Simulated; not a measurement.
**Cl (diamond type): how the settings move a single-point run**

Aim: see which settings change the result for Cl (diamond type), by how much, and at what cost.

Method: reference: DFT, LDA, PAW with the program's default frozen-core files, scalar-relativistic.

## (1) The system as given

Symmetry: Fd-3m, No. 227, cubic system. Conventional cell: a = 5.218 Å, b = 5.218 Å, c = 5.218 Å, α = 90.00°, β = 90.00°, γ = 90.00°. Cl (site symmetry -43m) has 4 Cl at 2.26 Å in its first shell of neighbours.

Structure file:

```cif
data_structure
_symmetry_space_group_name_H-M 'Fd-3m:1'
_symmetry_Int_Tables_number 227
_cell_length_a 5.2184
_cell_length_b 5.2184
_cell_length_c 5.2184
_cell_angle_alpha 90.000
_cell_angle_beta 90.000
_cell_angle_gamma 90.000
_cell_volume 142.10
loop_
_atom_site_label
_atom_site_type_symbol
_atom_site_symmetry_multiplicity
_atom_site_Wyckoff_symbol
_atom_site_fract_x
_atom_site_fract_y
_atom_site_fract_z
_atom_site_occupancy
Cl1 Cl 8 b 0.00000 0.50000 0.00000 1
```

## (2) Baseline

File input.yaml:

```yaml
crystal:
  lattice:
    - [0.0, 2.6091843357, 2.6091843357]
    - [2.6091843357, 0.0, 2.6091843357]
    - [2.6091843357, 2.6091843357, 0.0]
  atoms:
    - { symbol: Cl, position: [-0.125, -0.125, -0.125] }
    - { symbol: Cl, position: [0.125, 0.125, 0.125] }
kpoints:
  mp_grid: { grid: [11, 11, 11] }
scf:
  occupations: { method: fermi_dirac, width: 0.08 }
hamiltonian:
  xc: lda
  pseudopotentials: { kind: paw }
output:
  forces: true
  stress: true
  eigenvalues: true
basis:
  ecutwfc: 250
```

Started as:

```
$ dft run input.yaml --threads 1 --pin off --max-ram 2048MiB --backend cpu --events-out ev --progress --plain --runs-dir out
```

From the output:

```text
[...]
Basis set: ecut = 250 eV, 331 PW (Γ)
[...]
k-points: 56 of 1331
[...]
SCF iter   1: F=—  HF=-2084.399313 eV  |F-HF|=—  |Δ(HF+E_count)|=         —  Δρ=7.30e-3  dr2=2.07e-2  ethr=1.77e-3  ⟨swp⟩=5.3  Hψ=4180  notcnv=0
preconditioner: auto → none  [metal: Δε(μ)=0.042 eV  Ē_g=13.761 eV  σ=0.080 eV  W_gap=0.13  n_scr=8 (ndim 8)  ℏωp=23.3 eV  f_vac=0.004  D(μ)=1.90/eV (n_scr^D=14)  sad-step TF]
SCF iter   2: F=—  HF=-2084.394995 eV  |F-HF|=—  |Δ(HF+E_count)|=   4.32e-3  Δρ=4.23e-3  dr2=7.68e-3  ethr=1.48e-4  ⟨swp⟩=1.0  Hψ=1064  notcnv=0
[...]
SCF iter   5: F=-2084.392604 eV  HF=-2084.392604 eV  |F-HF|=4.05e-8  |Δ(HF+E_count)|=   5.75e-7  Δρ=2.18e-5  dr2=9.00e-8  ethr=1.18e-8  ⟨swp⟩=2.0  Hψ=1025  notcnv=0
SCF iter   6: F=-2084.392604 eV  HF=-2084.392604 eV  |F-HF|=1.05e-11  |Δ(HF+E_count)|=   2.86e-8  Δρ=4.03e-7  dr2=1.65e-11  ethr=6.43e-10  ⟨swp⟩=2.2  Hψ=2411  notcnv=0
[...]
SCF converged after 6 iterations
Free energy (F): -2084.392604 eV
[...]
E sigma→0 (E₀):  -2084.372265 eV
[...]
Fermi energy:    7.514471 eV
[...]
  P = ⅓ Tr σ = 39.1397 GPa (391.397 kbar)
[...]
```

Wall time 1.1 s (1 thread of Arm Neoverse V2, shared host); peak memory 0.24 GiB.

## (3) Changing settings: dr2_threshold 1.0e-09, mixing.algorithm broyden, mixing.beta 0.9, mixing.ndim 16

input.yaml, as its differences from that of step 2:

```diff
@@ -12,2 +12,4 @@
   occupations: { method: fermi_dirac, width: 0.08 }
+  convergence: { dr2_threshold: 1.0e-09 }
+  mixing: { algorithm: broyden, beta: 0.9, ndim: 16 }
 hamiltonian:
@@ -19,2 +21,6 @@
   eigenvalues: true
+  write_density: true
+  write_potential: true
+  elf: true
+  volumetric_format: npy
 basis:
```

Started as:

```
$ dft run input.yaml --threads 1 --pin off --max-ram 2048MiB --backend cpu --events-out ev --progress --plain --runs-dir out
```

The program printed:

```text
Warning: basis.ecutwfc = 250 eV is below the records' recommended 420 eV, and the density's cutoff is lower with it unless basis.ecutrho_ratio is high enough to keep the records' density cutoff: compare with a run at a higher cutoff
Warning: output.stress: scf.convergence.dr2_threshold = 1e-9 eV is looser than the 2e-10 eV advised for a printed stress (1e-10 eV for each atom of the cell: 2). What an SCF threshold leaves in a stress goes as its square root, and in the free energy as the threshold itself, and one threshold admits the most on a small cell: of the crystals measured, under no hybrid functional and no lock of the moments, on runs that ended without the residual-converged pass, on stresses that held no estimate of that error, the worst erred by over 100 MPa in a component at 1e-7 eV an atom and by under 5 at 1e-10. Set scf.convergence.dr2_threshold to 2e-10 eV or tighter. The threshold is an SCF's pass mark: one that does not reach it within its budget of iterations ends unconverged, or closes short of it on a stop that the run arms, and scf.convergence.dr2_threshold's page says what that costs each kind of run
Engine: dft
Pseudopotentials: kind: paw
Pseudopotential: Cl, paw, valence charge 7, recommended cutoff 420 eV (normal)
Functional definition: SPW92
  exchange = slater_x
  correlation = pw_c
Crystal: 2 atoms, lattice volume = 35.526 Å³
Basis set: ecut = 250 eV, 331 PW (Γ)
Bands: 11, of which v1, the nominal top of the filled ones, is band 7 counted from 1 (6 counted from 0)
Symmetry: 48 space group operations
Space group: Fd-3m (ITA 227), of the structure as read, at distance tolerance 3.3e-5 Å
k-points: 56 of 1331
Non-local potential: Cl, projectors of the file, l = 0: 2, l = 1: 2, l = 2: 2
PAW form: soft (Blöchl's): semilocal exchange-correlation on the pseudo side does not see the compensation charge
PAW frozen core: Cl, regenerated for the run's functional, and the local potential with it (the file was generated under x = pbe(κ = 0.804, μ = 0.2195149727645171), c = pbe(β = 0.06672455060314922))
PAW one-centre angular grid: Cl, 110 points (default); XC on 64 Gauss nodes
Initial density: superposition of atomic densities (neutral atoms: chi_scale 0, normalization atom), corrected by the library's trained network
Initial wavefunctions: pseudopotential atomic-orbital guess
Functional: x = slater, c = lda
SCF iter   1: F=—  HF=-2084.399313 eV  |F-HF|=—  |Δ(HF+E_count)|=         —  Δρ=7.30e-3  dr2=2.07e-2  ethr=1.77e-3  ⟨swp⟩=5.3  Hψ=4180  notcnv=0
preconditioner: auto → none  [metal: Δε(μ)=0.042 eV  Ē_g=13.761 eV  σ=0.080 eV  W_gap=0.13  n_scr=8 (ndim 16)  ℏωp=23.3 eV  f_vac=0.004  D(μ)=1.90/eV (n_scr^D=14)  sad-step TF]
SCF iter   2: F=—  HF=-2084.392775 eV  |F-HF|=—  |Δ(HF+E_count)|=   6.54e-3  Δρ=1.64e-3  dr2=1.08e-3  ethr=1.48e-4  ⟨swp⟩=3.0  Hψ=1569  notcnv=0  κ⁻¹=1.0e0(r=1)
SCF iter   3: F=—  HF=-2084.392602 eV  |F-HF|=—  |Δ(HF+E_count)|=   1.73e-4  Δρ=1.17e-4  dr2=4.28e-6  ethr=7.69e-6  ⟨swp⟩=2.2  Hψ=910  notcnv=0  κ⁻¹=2.7e-2(r=2)
SCF iter   4: F=—  HF=-2084.392605 eV  |F-HF|=—  |Δ(HF+E_count)|=   2.74e-6  Δρ=9.17e-6  dr2=1.42e-8  ethr=3.06e-8  ⟨swp⟩=2.8  Hψ=1066  notcnv=0  κ⁻¹=2.7e-5(r=3)
SCF iter   5: F=—  HF=-2084.392604 eV  |F-HF|=—  |Δ(HF+E_count)|=   1.04e-6  Δρ=6.99e-7  dr2=8.93e-11  ethr=7.14e-12  ⟨swp⟩=7.0  Hψ=3772  notcnv=0  κ⁻¹=1.0e-7(r=4)
SCF iter   6: F=-2084.392604 eV  HF=-2084.392604 eV  |F-HF|=9.09e-13  |Δ(HF+E_count)|=  4.05e-11  Δρ=3.79e-8  dr2=1.44e-13  ethr=1.00e-12  ⟨swp⟩=3.1  Hψ=2699  notcnv=0
SCF 1 converged in 6 iterations: F = -2084.392604 eV  dr2 = 1.44e-13
SCF converged after 6 iterations
Stability not checked: this state was not tested for a lower state beside it, because the mixer in use, unlike msr1, does not test its closes by its own steps (another_mixer; see scf.mixing.algorithm and scf.lower_state_search)
Free energy (F): -2084.392604 eV
Harris-Foulkes:  -2084.392604 eV  (|F-HF|=9.09e-13)
Internal energy: -2084.351926 eV  (E = F + TS)
E sigma→0 (E₀):  -2084.372265 eV
Entropy (-TS):   -0.040678 eV (-20.339 meV/atom)
Fermi energy:    7.514470 eV
--- Per-component energies (eV) ---
  E_band       = -9.264491
  E_kinetic    = 332.544341
  E_local      = -411.441153  (includes V_loc(G=0)·N_el)
  E_nonlocal   = 62.161895
  E_hartree    = 124.640287
  E_xc         = -215.308439
  E_vxc        = -247.289588  (∫ρ·V_xc dr)
  E_paw        = -1248.974434  (= ΣΔE_a)
  E_vpaw       = 5.478658  (= ΣTr[D̂ρ^β])
  E_aug_tail   = 0.000783  (compensation charges beyond the density's cutoff)
  E_ewald      = -728.356190
  E_core_change = 0.380983  (= ΣΔE_core)
  E_smearing   = -0.040678  (= −TS)
  E_closure    = 0.000000  (closes the sum)
  Σ components = -2084.392604   (vs F -2084.392604, Δ=0.00e0)
--- Forces (eV/Å), atoms counted from 1 ---
  atom   1  Cl     0.00000000    -0.00000000     0.00000000
  atom   2  Cl     0.00000000     0.00000000    -0.00000000
  max |Σ_I F_I| component: 7.40e-17 eV/Å
--- Stress (GPa, compression-positive) ---
       39.139736       0.000000      -0.000000
       -0.000000      39.139736       0.000000
       -0.000000       0.000000      39.139736
  P = ⅓ Tr σ = 39.1397 GPa (391.397 kbar)
--- Band table (eV; the first three rows and the last of 56) ---
  k-point 0: bands = ["-12.7929", "-4.3869", "1.2886", "1.2886", "1.2886", "4.8812", "4.8812", "4.8812", "12.7976", "15.4174", "15.4174"]
  k-point 1: bands = ["-12.7093", "-4.6835", "1.1905", "1.1905", "1.3455", "5.0304", "5.0304", "5.0405", "13.1135", "15.1912", "15.1912"]
  k-point 2: bands = ["-12.4658", "-5.4250", "0.9606", "0.9606", "1.3644", "5.3915", "5.3915", "5.5956", "13.8543", "14.8792", "14.8792"]
  k-point 55: bands = ["-9.9761", "-9.3337", "-1.1642", "-0.7763", "4.3644", "5.2311", "7.7988", "7.8026", "13.1255", "13.9249", "17.4551"]
```

Wall time 0.99 s (1 thread of Arm Neoverse V2, shared host); peak memory 0.24 GiB.

Energy and cycle count are those of the reference, so the change (convergence setting and mixing) left the result and the number of cycles as they were.

## (4) Comparison

| run | ending | energy change | pressure (GPa) | gap (eV) | force (eV/Å) | cycles | time |
| --- | --- | --- | --- | --- | --- | --- | --- |
| reference | converged | 0 | 39.1 | 0.00 | 0.00 | 6 | 1.1 s |
| 1: dr2_threshold 1.0e-09, mixing.algorithm broyden, mixing.beta 0.9, mixing.ndim 16 | converged | 0.0 meV/atom | 39.1 | 0.00 | 0.00 | 6 | 0.99 s |

Times don't compare one to one where runs were asked for different outputs or read a saved state (see the inputs); cycles may leave out searches for a lower state.

Residual by cycle in the longest SCF loop of each run; runs are numbered as in the table. The quantity is the density residual dr2, in eV.

| cycle | reference | run 1 |
| --- | --- | --- |
| 1 | 0.0207 | 0.0207 |
| 2 | 0.00768 | 0.00108 |
| 3 | 4.1e-5 | 4.3e-6 |
| 4 | 1.7e-6 | 1.4e-8 |
| 5 | 9.0e-8 | 8.9e-11 |
| 6 | 1.7e-11 | 1.4e-13 |

What this shows: Energy and cycle count are those of the reference, so the change (convergence setting and mixing) left the result and the number of cycles as they were. The structure is not at rest: the sound run finds 39 GPa, so these are no properties of the relaxed crystal. 
